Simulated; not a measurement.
# CsCrBr3 (element-swapped structure): how the settings move a relaxation, part 4 of 4

Aim: see which settings change the result for CsCrBr3 (element-swapped structure), by how much, and at what cost.

Reference level DFT PBE, plane waves, PAW, scalar-relativistic, collinear spin. Earlier steps stand in the parts before.

## (6) Changing settings: mp_grid.grid [2, 2, 2], mp_grid.shift [0.5, 0.5, 0.5]

input.yaml

```yaml
crystal:
  lattice:
    - [5.50697365, 0.0, 0.0]
    - [0.0, 5.50697365, 0.0]
    - [0.0, 0.0, 5.50697365]
  atoms:
    - { symbol: Cr, position: [0.0, 0.0, 0.0], spin: 3.7 }
    - { symbol: Br, position: [0.5, 0.0, 0.0] }
    - { symbol: Br, position: [0.0, 0.5, 0.0] }
    - { symbol: Br, position: [0.0, 0.0, 0.5] }
    - { symbol: Cs, position: [0.5, 0.5, 0.5] }
kpoints:
  mp_grid: { grid: [2, 2, 2], shift: [0.5, 0.5, 0.5] }
magnetization:
  spin_polarized: true
scf:
  occupations: { method: fermi_dirac }
hamiltonian:
  pseudopotentials: { kind: paw }
  xc: pbe
basis:
  ecutwfc: 420
output:
  forces: true
  stress: true
  eigenvalues: true
relax:
  max_steps: 40
  cell: {}
```

Launch:

```bash
> dft run input.yaml --threads 1 --pin off --max-ram 2560MiB --backend cpu --events-out ev --progress --plain --runs-dir out
```

The program printed:

```text
Warning: RAYON_NUM_THREADS=1 ignored (pool sized by the plan → 1); use --threads N
The last accepted step is kept in <dir> (removed where the run ends without a failure and the disk answers)
Engine: dft, aarch64-unknown-linux-gnu
Pseudopotentials: kind: paw
Pseudopotential: Cr, paw, valence charge 14, recommended cutoff 420 eV (normal), Cr.paw
Pseudopotential: Br, paw, valence charge 7, recommended cutoff 420 eV (normal), Br.paw
Pseudopotential: Cs, paw, valence charge 9, recommended cutoff 420 eV (normal), Cs.paw
Functional definition: PBE
  parameter kappa = 0.804
  parameter beta = 0.06672455060314922
  exchange = pbe_x(kappa = kappa, mu = beta*pi^2/3)
  correlation = pbe_c(beta = beta)
Crystal: 5 atoms, lattice volume = 167.009 Å³
Basis set: ecut = 420 eV, 3239 PW (Γ), exchange–correlation on 80×80×80 points (8 copies of the dense FFT grid, shifted against one another)
Bands: 29, of which v1, the nominal top of the filled ones, is band 22 counted from 1 (21 counted from 0)
Symmetry: 48 space group operations
Space group: Pm-3m (ITA 221), of the structure as read, at distance tolerance 5.5e-5 Å
Magnetic group: BNS 221.92 (UNI 1594), of the structure as read, at distance tolerance 5.5e-5 Å
k-points: 1 of 8
Non-local potential: Cr, projectors of the file, l = 0: 3, l = 1: 2, l = 2: 3, l = 3: 1
Non-local potential: Br, projectors of the file, l = 0: 2, l = 1: 2, l = 2: 2
Non-local potential: Cs, projectors of the file, l = 0: 3, l = 1: 2, l = 2: 2, l = 3: 2
PAW form: soft (Blöchl's): semilocal exchange-correlation on the pseudo side does not see the compensation charge
PAW one-centre angular grid: Cr, 590 points (default); XC on 64 Gauss nodes
PAW one-centre angular grid: Br, 110 points (default); XC on 64 Gauss nodes
PAW one-centre angular grid: Cs, 194 points (default); XC on 64 Gauss nodes
Initial density: superposition of atomic densities (chi_scale 0.1, normalization cell, long waves kept (reshape's long-wave potential 0.00 eV rms))
Starting moments: Σ|m| = 3.7 μB on 1 of 5 sites
Initial wavefunctions: pseudopotential atomic-orbital guess
Functional: x = pbe(κ = 0.804, μ = 0.2195149727645171), c = pbe(β = 0.06672455060314922)
SCF iter   1: F=—  HF=-17404.191953 eV  |F-HF|=—  |Δ(HF+E_count)|=         —  Δρ=3.30e-2 (↑3.30e-2 ↓1.38e-2)  dr2=2.76e0  dr2_m=5.69e-1  M=4.000 μB ∫|m|=4.109 μB  β_m=0.30  ethr=3.10e-3  ⟨swp⟩=6.0  Hψ=262  notcnv=0
Mixer restart at iter 1: flushing history
preconditioner: auto → Kerker (q_TF=auto, 2.184 Å⁻¹)  [metal: Δε(μ)=0.000 eV  Ē_g=8.742 eV  σ=0.100 eV  W_gap=0.00  n_scr=26 (ndim 8)  ℏωp=16.8 eV  f_vac=0.000  D(μ)=5.00/eV (n_scr^D=32)]
spin=Collinear: Kerker preconditioning applied to the charge; magnetization (m = ρ↑ − ρ↓) channel mixes plain (no charge-response kernel on spin).
SCF iter   2: F=—  HF=-17403.680579 eV  |F-HF|=—  |Δ(HF+E_count)|=   5.11e-1  Δρ=1.89e-2 (↑1.89e-2 ↓1.10e-2)  dr2=1.39e0  dr2_m=2.20e-1  M=4.000 μB ∫|m|=4.125 μB  β_m=0.53  ethr=3.10e-3  ⟨swp⟩=2.5  Hψ=96  notcnv=0
SCF iter   3: F=—  HF=-17403.376351 eV  |F-HF|=—  |Δ(HF+E_count)|=   3.04e-1  Δρ=4.80e-3 (↑3.88e-3 ↓4.80e-3)  dr2=3.61e-1  dr2_m=9.71e-3  M=4.000 μB ∫|m|=4.159 μB  β_m=0.72  ethr=3.10e-3  ⟨swp⟩=3.0  Hψ=106  notcnv=0
SCF iter   4: F=—  HF=-17403.380966 eV  |F-HF|=—  |Δ(HF+E_count)|=   4.62e-3  Δρ=2.38e-3 (↑2.38e-3 ↓2.17e-3)  dr2=1.58e-1  dr2_m=4.43e-5  M=4.000 μB ∫|m|=4.163 μB  β_m=0.86  ethr=8.20e-4  ⟨swp⟩=3.0  Hψ=113  notcnv=0
SCF iter   5: F=—  HF=-17403.297059 eV  |F-HF|=—  |Δ(HF+E_count)|=         —  Δρ=1.69e-3 (↑1.69e-3 ↓9.50e-4)  dr2=1.77e-2  dr2_m=3.54e-4  M=4.000 μB ∫|m|=4.161 μB  β_m=0.86  ethr=3.59e-4  ⟨swp⟩=3.0  Hψ=112  notcnv=0
Mixer restart at iter 5: flushing history
SCF iter   6: F=—  HF=-17403.317079 eV  |F-HF|=—  |Δ(HF+E_count)|=   2.00e-2  Δρ=5.93e-4 (↑5.91e-4 ↓5.93e-4)  dr2=6.14e-3  dr2_m=4.77e-5  M=4.000 μB ∫|m|=4.165 μB  β_m=0.93  ethr=4.03e-5  ⟨swp⟩=2.0  Hψ=114  notcnv=0
SCF iter   7: F=—  HF=-17403.323028 eV  |F-HF|=—  |Δ(HF+E_count)|=   5.95e-3  Δρ=5.45e-4 (↑5.45e-4 ↓3.26e-4)  dr2=2.23e-3  dr2_m=2.69e-5  M=4.000 μB ∫|m|=4.172 μB  β_m=0.94  ethr=1.40e-5  ⟨swp⟩=2.0  Hψ=76  notcnv=0
SCF iter   8: F=—  HF=-17403.322732 eV  |F-HF|=—  |Δ(HF+E_count)|=   2.96e-4  Δρ=6.52e-4 (↑6.52e-4 ↓1.97e-4)  dr2=7.06e-4  dr2_m=1.16e-4  M=4.000 μB ∫|m|=4.173 μB  β_m=0.90  ethr=5.07e-6  ⟨swp⟩=2.0  Hψ=108  notcnv=0
SCF iter   9: F=—  HF=-17403.323016 eV  |F-HF|=—  |Δ(HF+E_count)|=   2.84e-4  Δρ=2.03e-4 (↑2.03e-4 ↓8.53e-5)  dr2=1.89e-4  dr2_m=6.88e-6  M=4.000 μB ∫|m|=4.173 μB  β_m=0.95  ethr=1.61e-6  ⟨swp⟩=2.0  Hψ=85  notcnv=0
SCF iter  10: F=—  HF=-17403.323027 eV  |F-HF|=—  |Δ(HF+E_count)|=   1.15e-5  Δρ=3.91e-5 (↑3.91e-5 ↓2.20e-5)  dr2=1.60e-5  dr2_m=1.71e-7  M=4.000 μB ∫|m|=4.173 μB  β_m=0.98  ethr=4.29e-7  ⟨swp⟩=2.0  Hψ=95  notcnv=0
SCF iter  11: F=—  HF=-17403.322906 eV  |F-HF|=—  |Δ(HF+E_count)|=   1.21e-4  Δρ=1.10e-5 (↑1.10e-5 ↓4.47e-6)  dr2=5.54e-7  dr2_m=3.20e-8  M=4.000 μB ∫|m|=4.173 μB  β_m=0.99  ethr=3.63e-8  ⟨swp⟩=2.0  Hψ=86  notcnv=0
SCF iter  12: F=—  HF=-17403.322906 eV  |F-HF|=—  |Δ(HF+E_count)|=   1.09e-7  Δρ=3.28e-6 (↑3.28e-6 ↓1.33e-6)  dr2=4.32e-8  dr2_m=2.39e-9  M=4.000 μB ∫|m|=4.173 μB  β_m=0.99  ethr=1.26e-9  ⟨swp⟩=2.0  Hψ=91  notcnv=0
SCF iter  13: F=-17403.322906 eV  HF=-17403.322906 eV  |F-HF|=2.34e-8  |Δ(HF+E_count)|=   6.31e-8  Δρ=2.41e-6 (↑2.41e-6 ↓8.98e-7)  dr2=2.70e-8  dr2_m=9.36e-10  M=4.000 μB ∫|m|=4.173 μB  ethr=9.81e-11  ⟨swp⟩=3.0  Hψ=229  notcnv=0
SCF 1 converged in 13 iterations: F = -17403.322906 eV  dr2 = 2.70e-8
relax step   1: F+E_penalty+E_count = -17403.32290614 eV  Δ(F+E_penalty+E_count) = +0.000e0 eV  max|allowed force component| = 9.424e-29 eV/Å  Δτ_max = 0.0000 Å  P = -1.291 GPa  Ω = 167.009 Å³  (13 SCF iters, dr2 threshold 1.00e-7 eV, accepted)
Crystal: 5 atoms, lattice volume = 161.668 Å³
Basis set: ecut = 420 eV, 3119 PW (Γ), exchange–correlation on 80×80×80 points (8 copies of the dense FFT grid, shifted against one another)
Initial density: handed on by an earlier stage of this run
Starting moments: Σ|m| = 3.7 μB on 1 of 5 sites; this step starts from the density that it was given
Initial wavefunctions: those handed on with the density
iter 1 solved again at ethr=2.52e-6 eV; its pass at ethr=3.10e-3 eV (dr2=1.11e-3 eV) is discarded
SCF iter   1: F=—  HF=-17403.353982 eV  |F-HF|=—  |Δ(HF+E_count)|=         —  Δρ=7.01e-4 (↑6.97e-4 ↓7.01e-4)  dr2=1.08e-3  dr2_m=6.15e-4  M=4.000 μB ∫|m|=4.152 μB  β_m=0.65  ethr=2.52e-6  ⟨swp⟩=2.0  Hψ=323  notcnv=0
preconditioner: auto → Resta (q_TF=auto, 2.196 Å⁻¹)  ε∞=4.2  [insulator: Δε(μ)=2.173 eV  Ē_g=9.474 eV  σ=0.100 eV  W_gap=0.50  n_scr=26 (ndim 8)  ℏωp=17.0 eV  f_vac=0.020  D(μ)=5.00/eV (n_scr^D=32)  ε∞_Penn≈4.2]
spin=Collinear: Resta preconditioning applied to the charge; magnetization (m = ρ↑ − ρ↓) channel mixes plain (no charge-response kernel on spin).
SCF iter   2: F=—  HF=-17403.354419 eV  |F-HF|=—  |Δ(HF+E_count)|=   4.37e-4  Δρ=3.05e-4 (↑2.84e-4 ↓3.05e-4)  dr2=3.26e-4  dr2_m=9.98e-5  M=4.000 μB ∫|m|=4.154 μB  β_m=0.65  ethr=2.46e-6  ⟨swp⟩=2.0  Hψ=82  notcnv=0
SCF iter   3: F=—  HF=-17403.354650 eV  |F-HF|=—  |Δ(HF+E_count)|=   2.31e-4  Δρ=7.45e-5 (↑7.45e-5 ↓5.38e-5)  dr2=3.83e-5  dr2_m=6.96e-7  M=4.000 μB ∫|m|=4.155 μB  β_m=0.82  ethr=7.41e-7  ⟨swp⟩=2.0  Hψ=86  notcnv=0
SCF iter   4: F=—  HF=-17403.354661 eV  |F-HF|=—  |Δ(HF+E_count)|=   1.13e-5  Δρ=1.30e-5 (↑1.02e-5 ↓1.30e-5)  dr2=1.07e-6  dr2_m=4.68e-8  M=4.000 μB ∫|m|=4.156 μB  β_m=0.83  ethr=8.71e-8  ⟨swp⟩=2.0  Hψ=87  notcnv=0
SCF iter   5: F=—  HF=-17403.354663 eV  |F-HF|=—  |Δ(HF+E_count)|=   1.49e-6  Δρ=1.32e-5 (↑1.32e-5 ↓4.68e-6)  dr2=4.73e-7  dr2_m=3.48e-8  M=4.000 μB ∫|m|=4.155 μB  β_m=0.91  ethr=2.44e-9  ⟨swp⟩=2.0  Hψ=98  notcnv=0
SCF iter   6: F=-17403.354664 eV  HF=-17403.354664 eV  |F-HF|=2.09e-8  |Δ(HF+E_count)|=   8.42e-7  Δρ=6.22e-6 (↑6.22e-6 ↓2.85e-6)  dr2=4.46e-8  dr2_m=1.62e-8  M=4.000 μB ∫|m|=4.155 μB  ethr=1.07e-9  ⟨swp⟩=2.5  Hψ=212  notcnv=0
SCF 2 converged in 6 iterations: F = -17403.354664 eV  dr2 = 4.46e-8
relax step   2: F+E_penalty+E_count = -17403.35466374 eV  Δ(F+E_penalty+E_count) = -3.176e-2 eV  max|allowed force component| = 1.063e-30 eV/Å  Δτ_max = 0.0000 Å  P = -0.566 GPa  Ω = 161.668 Å³  energy of the carried Pulay correction = +4.158e-4 eV  (6 SCF iters, dr2 threshold 5.00e-7 eV, accepted)
Crystal: 5 atoms, lattice volume = 157.725 Å³
Basis set: ecut = 420 eV, 3071 PW (Γ), exchange–correlation on 80×80×80 points (8 copies of the dense FFT grid, shifted against one another)
iter 1 solved again at ethr=1.29e-6 eV; its pass at ethr=3.10e-3 eV (dr2=5.69e-4 eV) is discarded
SCF iter   1: F=—  HF=-17403.360839 eV  |F-HF|=—  |Δ(HF+E_count)|=         —  Δρ=5.48e-4 (↑5.48e-4 ↓5.43e-4)  dr2=5.76e-4  dr2_m=3.71e-4  M=4.000 μB ∫|m|=4.140 μB  β_m=0.65  ethr=1.29e-6  ⟨swp⟩=3.5  Hψ=347  notcnv=0
preconditioner: auto → Resta (q_TF=auto, 2.205 Å⁻¹)  ε∞=4.3  [insulator: Δε(μ)=2.114 eV  Ē_g=9.537 eV  σ=0.100 eV  W_gap=0.50  n_scr=26 (ndim 8)  ℏωp=17.2 eV  f_vac=0.019  D(μ)=5.00/eV (n_scr^D=32)  ε∞_Penn≈4.3]
spin=Collinear: Resta preconditioning applied to the charge; magnetization (m = ρ↑ − ρ↓) channel mixes plain (no charge-response kernel on spin).
SCF iter   2: F=—  HF=-17403.361131 eV  |F-HF|=—  |Δ(HF+E_count)|=   2.93e-4  Δρ=2.39e-4 (↑2.09e-4 ↓2.39e-4)  dr2=1.87e-4  dr2_m=5.61e-5  M=4.000 μB ∫|m|=4.142 μB  β_m=0.65  ethr=1.29e-6  ⟨swp⟩=2.5  Hψ=90  notcnv=0
SCF iter   3: F=—  HF=-17403.361314 eV  |F-HF|=—  |Δ(HF+E_count)|=   1.83e-4  Δρ=6.19e-5 (↑6.19e-5 ↓4.50e-5)  dr2=2.42e-5  dr2_m=5.53e-7  M=4.000 μB ∫|m|=4.143 μB  β_m=0.82  ethr=4.25e-7  ⟨swp⟩=2.0  Hψ=86  notcnv=0
SCF iter   4: F=—  HF=-17403.361324 eV  |F-HF|=—  |Δ(HF+E_count)|=   9.85e-6  Δρ=3.15e-5 (↑3.15e-5 ↓1.19e-5)  dr2=2.13e-6  dr2_m=3.37e-7  M=4.000 μB ∫|m|=4.143 μB  β_m=0.74  ethr=5.50e-8  ⟨swp⟩=2.0  Hψ=91  notcnv=0
SCF iter   5: F=—  HF=-17403.361322 eV  |F-HF|=—  |Δ(HF+E_count)|=   1.21e-6  Δρ=1.60e-5 (↑1.60e-5 ↓5.59e-6)  dr2=5.84e-7  dr2_m=5.70e-8  M=4.000 μB ∫|m|=4.143 μB  β_m=0.83  ethr=4.85e-9  ⟨swp⟩=2.0  Hψ=97  notcnv=0
SCF iter   6: F=—  HF=-17403.361323 eV  |F-HF|=—  |Δ(HF+E_count)|=   1.04e-6  Δρ=5.09e-6 (↑5.09e-6 ↓2.49e-6)  dr2=8.39e-8  dr2_m=3.34e-9  M=4.000 μB ∫|m|=4.143 μB  β_m=0.91  ethr=1.33e-9  ⟨swp⟩=2.0  Hψ=96  notcnv=0
SCF iter   7: F=-17403.361324 eV  HF=-17403.361324 eV  |F-HF|=2.94e-9  |Δ(HF+E_count)|=   1.44e-7  Δρ=1.09e-6 (↑1.09e-6 ↓8.78e-7)  dr2=9.95e-9  dr2_m=4.55e-11  M=4.000 μB ∫|m|=4.143 μB  ethr=1.91e-10  ⟨swp⟩=2.0  Hψ=200  notcnv=0
SCF 3 converged in 7 iterations: F = -17403.361324 eV  dr2 = 9.95e-9
relax step   3: F+E_penalty+E_count = -17403.36132354 eV  Δ(F+E_penalty+E_count) = -6.660e-3 eV  max|allowed force component| = 1.676e-30 eV/Å  Δτ_max = 0.0000 Å  P = +0.066 GPa  Ω = 157.725 Å³  energy of the carried Pulay correction = +7.317e-4 eV  (7 SCF iters, dr2 threshold 5.00e-7 eV, accepted)
[... 11 lines left out ...]
relax step   4: F+E_penalty+E_count = -17403.36137056 eV  Δ(F+E_penalty+E_count) = -4.702e-5 eV  max|allowed force component| = 1.504e-29 eV/Å  Δτ_max = 0.0000 Å  P = -0.003 GPa  Ω = 158.129 Å³  energy of the carried Pulay correction = +6.990e-4 eV  (6 SCF iters, dr2 threshold 1.10e-8 eV, accepted)
Initial wavefunctions: pseudopotential atomic-orbital guess (no wavefunctions were taken with the density)
iter 1 solved again at ethr=2.62e-7 eV; its pass at ethr=3.10e-3 eV (dr2=1.15e-4 eV) is discarded
SCF iter   1: F=—  HF=-17403.360841 eV  |F-HF|=—  |Δ(HF+E_count)|=         —  Δρ=2.01e-5 (↑1.17e-5 ↓2.01e-5)  dr2=2.04e-7  dr2_m=7.30e-8  M=4.000 μB ∫|m|=4.144 μB  β_m=0.65  ethr=2.62e-7  ⟨swp⟩=3.5  Hψ=446  notcnv=0
preconditioner: auto → Resta (q_TF=auto, 2.204 Å⁻¹)  ε∞=4.3  [insulator: Δε(μ)=2.126 eV  Ē_g=9.530 eV  σ=0.100 eV  W_gap=0.50  n_scr=26 (ndim 8)  ℏωp=17.2 eV  f_vac=0.020  D(μ)=5.00/eV (n_scr^D=32)  ε∞_Penn≈4.3]
spin=Collinear: Resta preconditioning applied to the charge; magnetization (m = ρ↑ − ρ↓) channel mixes plain (no charge-response kernel on spin).
SCF iter   2: F=—  HF=-17403.360829 eV  |F-HF|=—  |Δ(HF+E_count)|=   1.20e-5  Δρ=7.51e-6 (↑4.47e-6 ↓7.51e-6)  dr2=2.25e-8  dr2_m=1.42e-8  M=4.000 μB ∫|m|=4.144 μB  β_m=0.65  ethr=4.63e-10  ⟨swp⟩=3.0  Hψ=109  notcnv=0
SCF iter   3: F=—  HF=-17403.360829 eV  |F-HF|=—  |Δ(HF+E_count)|=   1.12e-7  Δρ=1.54e-6 (↑1.54e-6 ↓8.59e-7)  dr2=3.16e-9  dr2_m=6.40e-10  M=4.000 μB ∫|m|=4.144 μB  β_m=0.58  ethr=5.11e-11  ⟨swp⟩=2.0  Hψ=103  notcnv=0
SCF iter   4: F=—  HF=-17403.360829 eV  |F-HF|=—  |Δ(HF+E_count)|=   2.36e-9  Δρ=2.38e-7 (↑2.38e-7 ↓2.26e-7)  dr2=2.17e-10  dr2_m=2.00e-11  M=4.000 μB ∫|m|=4.144 μB  β_m=0.76  ethr=7.17e-12  ⟨swp⟩=2.0  Hψ=97  notcnv=0
SCF iter   5: F=—  HF=-17403.360829 eV  |F-HF|=—  |Δ(HF+E_count)|=  8.19e-10  Δρ=1.02e-7 (↑1.02e-7 ↓1.02e-7)  dr2=1.16e-10  dr2_m=8.75e-13  M=4.000 μB ∫|m|=4.144 μB  β_m=0.88  ethr=1.00e-12  ⟨swp⟩=2.0  Hψ=75  notcnv=0
SCF iter   6: F=—  HF=-17403.360829 eV  |F-HF|=—  |Δ(HF+E_count)|=  1.06e-10  Δρ=9.11e-8 (↑9.11e-8 ↓2.17e-8)  dr2=1.30e-11  dr2_m=2.40e-12  M=4.000 μB ∫|m|=4.144 μB  β_m=0.89  ethr=1.00e-12  ⟨swp⟩=2.0  Hψ=75  notcnv=0
SCF iter   7: F=-17403.360829 eV  HF=-17403.360829 eV  |F-HF|=7.28e-12  |Δ(HF+E_count)|=  7.28e-12  Δρ=6.07e-8 (↑6.07e-8 ↓2.29e-8)  dr2=1.19e-11  dr2_m=5.37e-13  M=4.000 μB ∫|m|=4.144 μB  ethr=1.00e-12  ⟨swp⟩=2.0  Hψ=165  notcnv=0
SCF 5 converged in 7 iterations: F = -17403.360829 eV  dr2 = 1.19e-11
relax step   5: F+E_penalty+E_count = -17403.36082886 eV  Δ(F+E_penalty+E_count) = +5.417e-4 eV  max|allowed force component| = 7.100e-30 eV/Å  Δτ_max = 0.0000 Å  P = -0.004 GPa  Ω = 158.129 Å³  stress off target by 3.52e-3 GPa  SCF on the basis re-selected at this cell (its energy is not comparable with the rows above)  (7 SCF iters)
basis re-selected at this cell: Δ(F+E_penalty+E_count) = +5.417e-4 eV, ΔP = -0.001 GPa vs the last step (what re-selecting the basis moved, of the pressure what is left beyond the Pulay correction that the steps carried, after the strain that the cell walked since its last selection, with what the two solves' SCF thresholds leave and, on support functions, any second-order correction that the steps lacked; it is no measure of the basis error at this ecutwfc). This SCF's stress stands 3.52e-3 GPa from its target on what of the cell is left free (relax.cell.stress_tol is 5.00e-2 GPa) and its largest allowed force component is 7.10e-30 eV/Å (relax.f_tol is 1.00e-2 eV/Å): within both
SCF converged after 7 iterations
Magnetization: 4.0000 μB (24.0000 up, 20.0000 down)
Absolute magnetization: 4.1409 μB (∫|ρ↑−ρ↓|, with the PAW one-centre terms)
Spin contamination: 0.0559 ħ² per cell (⟨S²⟩ above its minimum at these occupations)
Per-site moments (μB) at R_I (Å): [(3.6068660286485, 1.115314904563067), (-0.0019421541234583837, 1.115314904563067), (-0.0019421541234586248, 1.115314904563067), (-0.0019421541234585537, 1.115314904563067), (0.002832428963802439, 1.5772934643499434)]
Free energy (F): -17403.360829 eV
Harris-Foulkes:  -17403.360829 eV  (|F-HF|=7.28e-12)
Internal energy: -17403.222151 eV  (E = F + TS)
E sigma→0 (E₀):  -17403.291490 eV
Entropy (-TS):   -0.138678 eV (-27.736 meV/atom)
Fermi energy:    5.334396 eV
--- Per-component energies (eV) ---
  E_band       = -405.389555
  E_kinetic    = 883.667809
  E_local      = -3367.707777  (includes V_loc(G=0)·N_el)
  E_nonlocal   = 327.213960
  E_hartree    = 1333.051690
  E_xc         = -1105.223624
  E_vxc        = -612.138134  (∫ρ·V_xc dr)
  E_paw        = -13007.132351  (= ΣΔE_a)
  E_vpaw       = -302.529005  (= ΣTr[D̂ρ^β])
  E_aug_tail   = 0.000408  (compensation charges beyond the density's cutoff)
  E_ewald      = -2467.092267
  E_smearing   = -0.138678  (= −TS)
  E_closure    = 0.000000  (closes the sum)
  Σ components = -17403.360829   (vs F -17403.360829, Δ=0.00e0)
--- Forces (eV/Å), atoms counted from 1 ---
  atom   1  Cr     0.00000000    -0.00000000     0.00000000
  atom   2  Br     0.00000000     0.00000000     0.00000000
  atom   3  Br     0.00000000    -0.00000000    -0.00000000
  atom   4  Br     0.00000000    -0.00000000     0.00000000
  atom   5  Cs    -0.00000000    -0.00000000    -0.00000000
  max |Σ_I F_I| component: 1.26e-29 eV/Å
--- Stress (GPa, compression-positive) ---
       -0.003521       0.000000      -0.000000
        0.000000      -0.003521       0.000000
       -0.000000       0.000000      -0.003521
  P = ⅓ Tr σ = -0.0035 GPa (-0.035 kbar)
--- Band table (eV) ---
  k-point 0 ↑: bands = ["-67.5779", "-38.9613", "-38.9613", "-38.9613", "-15.8441", "-9.8092", "-9.4952", "-9.4952", "-2.7616", "-2.7616", "-2.6649", "0.0564", "1.1980", "1.1980", "1.6790", "1.9403", "1.9403", "3.0182", "3.0182", "3.1518", "4.1611", "4.2296", "4.2296", "5.3344", "5.3344", "8.7056", "10.1037", "10.3430", "10.3430"]
  k-point 0 ↓: bands = ["-63.7816", "-35.2199", "-35.2199", "-35.2199", "-15.8427", "-9.7946", "-9.4933", "-9.4933", "-2.7587", "-2.7587", "-2.6638", "0.3209", "1.5127", "1.5127", "1.8790", "2.1705", "2.1705", "3.1281", "3.1281", "3.1727", "7.4607", "7.5150", "7.5150", "7.8277", "7.8277", "9.7637", "10.2250", "10.4430", "10.4430"]
--- Relaxed structure (4 steps of the walk, 4 accepted, 1 SCFs on fresh bases) ---
  F+E_penalty+E_count = -17403.36082886 eV   max|allowed force component| = 7.100e-30 eV/Å   (the final SCF, on the basis selected at the relaxed cell)
  cell:  # Å, volume = 158.1287 Å³
    - [5.407587416063356, -7.703719777548943e-34, 5.135813185032629e-34]
    - [-1.2839532962581573e-33, 5.407587416063356, 0.0]
    - [-2.5679065925163148e-34, 0.0, 5.407587416063356]
  atoms:
    - { symbol: Cr, position: [2.564654773466437e-34, -4.6630086790249135e-35, 3.49725650928412e-35] }
    - { symbol: Br, position: [0.49999999999999994, 9.326017358068813e-35, -1.1657521697564652e-35] }
    - { symbol: Br, position: [-1.5154778206868747e-34, 0.49999999999999994, -1.1657521697565317e-35] }
    - { symbol: Br, position: [-1.9817786885911117e-34, 3.777124315788491e-47, 0.49999999999999994] }
    - { symbol: Cs, position: [0.49999999999999994, 0.49999999999999994, 0.49999999999999994] }
```

Wall time 6.6 s (1 thread of an Arm CPU, shared host); peak memory 0.38 GiB.

Changing the k-point mesh moves the energy by +85.1 meV/atom, and the absolute moment goes from 4.27 to 4.14 μB and the final volume goes from 154.22 to 158.13 Å³. The energy is not variational in the mesh, so the sign tells nothing. These settings are too coarse to quote as the system's properties.

## (7) All runs together

The summary covers parts 1 to 4.

```csv
run,ending,energy change,pressure (GPa),abs. moment (μB),force (eV/Å),cycles,time
reference,converged,0,0.0,4.27,0.00,38,15 s
"1: mp_grid.shift [0.5, 0.5, 0.5], hubbard.sites [{species: Cr, l: d, u_eff: 3.0}], hubbard.double_counting fll, xc_grid 4",converged,+262.7 meV/atom (U changed: no physical gain or loss),0.0,4.36,0.00,106,97 s
2: n_extra_bands 32,converged,0.0 meV/atom,0.0,4.27,0.00,39,22 s
"3: eigensolver.kind davidson, basis.precision f64",converged,0.0 meV/atom,0.0,4.27,0.00,40,16 s
"4: mp_grid.grid [2, 2, 2], mp_grid.shift [0.5, 0.5, 0.5]",converged,+85.1 meV/atom,0.0,4.14,0.00,39,6.6 s
```

Times don't compare one to one where runs were asked for different outputs or read a saved state (see the inputs); cycles may leave out searches for a lower state.

**Reading.** Of the converged runs whose energies compare with the reference's, «mp_grid.grid [2, 2, 2], mp_grid.shift [0.5, 0.5, 0.5]» moves the energy most (+85.1 meV/atom). A changed U is a change of model: its shifts are not errors of convergence. Of the variants the dearest is «mp_grid.shift [0.5, 0.5, 0.5], hubbard.sites [{species: Cr, l: d, u_eff: 3.0}], hubbard.double_counting fll, xc_grid 4» (97 s), the cheapest «mp_grid.grid [2, 2, 2], mp_grid.shift [0.5, 0.5, 0.5]» (6.6 s), on a shared host.

The reference is no final answer either: its magnetic state comes from one start and may not be the lowest.
